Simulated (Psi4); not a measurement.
# C2H6Ga (SMILES C[Ga]C) at UBLYP/6-31G(d) (spherical functions)

What is the vertical ionisation energy of C2H6Ga at UBLYP/6-31G* (spherical functions)? 

Program for the calculation: Psi4 1.11.

1 further run of the same task is left out (it didn't finish).

**1. The system as given**

C2H6Ga: 9 atoms, total charge 0, spin state doublet. SMILES: `C[Ga]C`. The shape is that of a PBE0-D4/def2-TZVP optimisation.

Bond lengths: C1–Ga2 1.998 Å, Ga2–C3 1.998 Å, C1–H4 1.095 Å, C1–H5 1.095 Å, C1–H6 1.089 Å, C3–H7 1.089 Å, C3–H8 1.095 Å, C3–H9 1.095 Å. Some angles: C1–Ga2–C3 118.1°, Ga2–C1–H4 108.6°, Ga2–C1–H5 108.9°, Ga2–C1–H6 113.3°, Ga2–C3–H7 113.3°, Ga2–C3–H8 108.8°, Ga2–C3–H9 108.7°, H4–C1–H5 107.9°, H4–C1–H6 109.0°, H5–C1–H6 109.1°.

**2. The energy at UBLYP/6-31G(d) (spherical functions)**

c2h6ga_ase.py reads:

```python
import numpy as np
from ase.calculators.psi4 import Psi4
from ase import Atoms

atoms = Atoms(['C', 'Ga', 'C', 'H', 'H', 'H', 'H', 'H', 'H'], positions=[
    [-1.246620, 1.163020, 0.175280],
    [0.456630, 0.385560, 0.873010],
    [1.273950, -1.139610, -0.126050],
    [-2.014290, 0.382510, 0.177460],
    [-1.092470, 1.479700, -0.861100],
    [-1.602690, 2.011340, 0.758180],
    [2.201980, -1.496820, 0.318200],
    [1.469380, -0.822030, -1.155250],
    [0.554120, -1.963680, -0.159730],
])
calc = Psi4(atoms=atoms, method='blyp', basis='6-31G*', memory='2200MB', num_threads=1, charge=0, multiplicity=2, label='psi4-calc', reference='uks')
calc.psi4.set_options({'puream': True, 'e_convergence': 1e-09, 'd_convergence': 1e-08, 'scf_type': 'pk', 'dft_radial_points': 99, 'dft_spherical_points': 590, 'maxiter': 100})
atoms.calc = calc

print(f'energy: {atoms.get_potential_energy():.6f} eV')
```

The run is started by

```bash
$ python c2h6ga_ase.py
```

psi4-calc.dat:

```text
[...]
  Running in c1 symmetry.
[...]
  Nuclear repulsion =  167.444230096275078
[...]
  Multiplicity = 2
[...]
  Nalpha       = 25
  Nbeta        = 24
[...]
    Number of basis functions: 72
[...]
   @UKS iter   1: -2002.12872241592049   -1.43400e+00   4.34619e-02 DIIS/ADIIS
[...]
   @UKS iter  13: -2004.36862677299541   -3.31966e-11   4.54632e-09 DIIS
[...]
   @S^2 Observed:                7.509480341E-01
[...]
    Orbital Energies [Eh]
    ---------------------
    Alpha Occupied:
       1A   -371.027223     2A    -45.354150     3A    -40.212437
       4A    -40.210026     5A    -40.208598     6A     -9.892829
       7A     -9.892817     8A     -5.256193     9A     -3.590750
      10A     -3.583042    11A     -3.578804    12A     -0.710053
      13A     -0.706456    14A     -0.704671    15A     -0.703220
      16A     -0.699856    17A     -0.605440    18A     -0.592822
      19A     -0.349511    20A     -0.346728    21A     -0.339109
      22A     -0.337967    23A     -0.337187    24A     -0.226450
      25A     -0.130775
    Alpha Virtual:
[...]
  @UKS Final Energy: -2004.36862677299541
   => Energetics <=
    Nuclear Repulsion Energy =            167.4442300962750778
    One-Electron Energy =               -3122.4406050246143423
    Two-Electron Energy =                1038.7181564074583093
    DFT Exchange-Correlation Energy =     -88.0904082521145000
    Empirical Dispersion Energy =           0.0000000000000000
    VV10 Nonlocal Energy =                  0.0000000000000000
    Total Energy =                      -2004.3686267729954125
[...]
 Multipole Moments:
 ------------------------------------------------------------------------------------
     Multipole            Electronic (a.u.)      Nuclear  (a.u.)        Total (a.u.)
 ------------------------------------------------------------------------------------
 L = 1.  Multiply by 2.5417464519 to convert [e a0] to [Debye]
 Dipole X            :          2.9919696           -3.1510361           -0.1590665
 Dipole Y            :          2.5265247           -2.6608883           -0.1343636
 Dipole Z            :          5.7179714           -6.0217799           -0.3038085
 Magnitude           :                                                    0.3683142
[...]
```

Standard output:

```text
energy: -54541.648438 eV
```

It took 17 s on 1 thread of Intel Xeon 6975P-C (Granite Rapids), shared host; peak memory 1.1 GiB.

**3. The singlet cation**

job.json reads:

```json
{
 "schema_name": "qcschema_input",
 "schema_version": 1,
 "molecule": {
  "schema_name": "qcschema_molecule",
  "schema_version": 2,
  "symbols": ["C", "Ga", "C", "H", "H", "H", "H", "H", "H"],
  "geometry": [-2.35577038, 2.19778928, 0.3312312, 0.86290564, 0.7286028, 1.6497498, 2.4074166, -2.15355079, -0.23819998, -3.80645644, 0.72283914, 0.3353508, -2.0644691, 2.79622775, -1.62724317, -3.02864516, 3.80088174, 1.43275255, 4.16113913, -2.82857986, 0.60131085, 2.77672577, -1.55341157, -2.18310611, 1.04713504, -3.7108174, -0.30184595],
  "molecular_charge": 1,
  "molecular_multiplicity": 1,
  "fix_symmetry": "c1"
 },
 "driver": "energy",
 "model": {
  "method": "blyp",
  "basis": "6-31G*"
 },
 "keywords": {
  "puream": true,
  "e_convergence": 1e-09,
  "d_convergence": 1e-08,
  "scf_type": "pk",
  "dft_radial_points": 99,
  "dft_spherical_points": 590,
  "scf_properties": ["MULLIKEN_CHARGES", "DIPOLE", "LOWDIN_CHARGES"]
 }
}
```

The run is started by

```bash
$ psi4 --qcschema job.json -n 1 --memory 2200MB
```

stdout, shortened:

```text
[...]
  Running in c1 symmetry.
[...]
  Nuclear repulsion =  167.444230213032398
[...]
  Multiplicity = 1
[...]
  Nalpha       = 24
  Nbeta        = 24
[...]
    Number of basis functions: 72
[...]
   @RKS iter   1: -2002.11313014599045   -1.41841e+00   4.26592e-02 ADIIS/DIIS
[...]
   @RKS iter  13: -2004.12350648599227   -7.95808e-12   2.85798e-09 DIIS
[...]
  @RKS Final Energy: -2004.12350648599227
   => Energetics <=
    Nuclear Repulsion Energy =            167.4442302130323981
    One-Electron Energy =               -3110.0182773436231400
    Two-Electron Energy =                1026.2565652417333695
    DFT Exchange-Correlation Energy =     -87.8060245971348650
    Empirical Dispersion Energy =           0.0000000000000000
    VV10 Nonlocal Energy =                  0.0000000000000000
    Total Energy =                      -2004.1235064859922659
[...]
 Multipole Moments:
 ------------------------------------------------------------------------------------
     Multipole            Electronic (a.u.)      Nuclear  (a.u.)        Total (a.u.)
 ------------------------------------------------------------------------------------
 L = 1.  Multiply by 2.5417464519 to convert [e a0] to [Debye]
 Dipole X            :          3.1602020           -3.1510361            0.0091659
 Dipole Y            :          2.6681169           -2.6608883            0.0072286
 Dipole Z            :          6.0434494           -6.0217799            0.0216695
 Magnitude           :                                                    0.0246137
[...]
  Mulliken Charges: (a.u.)
   Center  Symbol    Alpha    Beta     Spin     Total
       1     C     3.23481  3.23481  0.00000 -0.46962
       2    GA    15.24651 15.24651  0.00000  0.50698
       3     C     3.23480  3.23480  0.00000 -0.46960
       4     H     0.38056  0.38056  0.00000  0.23888
       5     H     0.38029  0.38029  0.00000  0.23943
       6     H     0.38110  0.38110  0.00000  0.23781
       7     H     0.38110  0.38110  0.00000  0.23781
       8     H     0.38041  0.38041  0.00000  0.23917
       9     H     0.38043  0.38043  0.00000  0.23914
   Total alpha = 24.00000, Total beta = 24.00000, Total charge =  1.00000
[...]
```

The result, in JSON:

```text
{
 "driver": "energy",
 "model": {
  "method": "blyp",
  "basis": "6-31G*"
 },
 "success": true,
 "return_result": -2004.1235064859923,
 "properties": {
  "calcinfo_nbasis": 72,
  "calcinfo_nmo": 72,
  "calcinfo_nalpha": 24,
  "calcinfo_nbeta": 24,
  "calcinfo_natom": 9,
  "nuclear_repulsion_energy": 167.4442302130324,
  "return_energy": -2004.1235064859923,
  "scf_one_electron_energy": -3110.018277343623,
  "scf_two_electron_energy": 1026.2565652417334,
  "scf_xc_energy": -87.80602459713486,
  "scf_dipole_moment": [0.009165906327850859, 0.007228615156816165, 0.02166949611342872],
  "scf_total_energy": -2004.1235064859923,
  "scf_iterations": 13
 }
}
```

It took 12 s on 1 thread of Intel Xeon 6975P-C (Granite Rapids), shared host; peak memory 1.1 GiB.

**4. Summary of results**

At UBLYP/6-31G* (spherical functions):

| quantity | value |
| --- | --- |
| doublet C2H6Ga: total energy | -2004.36863 Eh |
| doublet C2H6Ga: dipole moment | 0.94 D |
| doublet C2H6Ga: HOMO energy (highest over α and β) | -3.56 eV |
| doublet C2H6Ga: LUMO energy (lowest over α and β) | -2.63 eV |
| doublet C2H6Ga: ⟨S²⟩ | 0.751 |
| singlet cation: total energy | -2004.12351 Eh |
| singlet cation: HOMO energy | -12.32 eV |
| singlet cation: LUMO energy | -9.76 eV |
| singlet cation: HOMO–LUMO gap | 2.56 eV |
| vertical ionisation energy (to the singlet cation) | 6.670 eV |

The vertical ionisation energy comes to 6.67 eV (154 kcal/mol). Only the singlet of the ionised species was computed; a triplet could lie lower. Mulliken charges (singlet cation) run from -0.47 on C1 to +0.51 on Ga2.
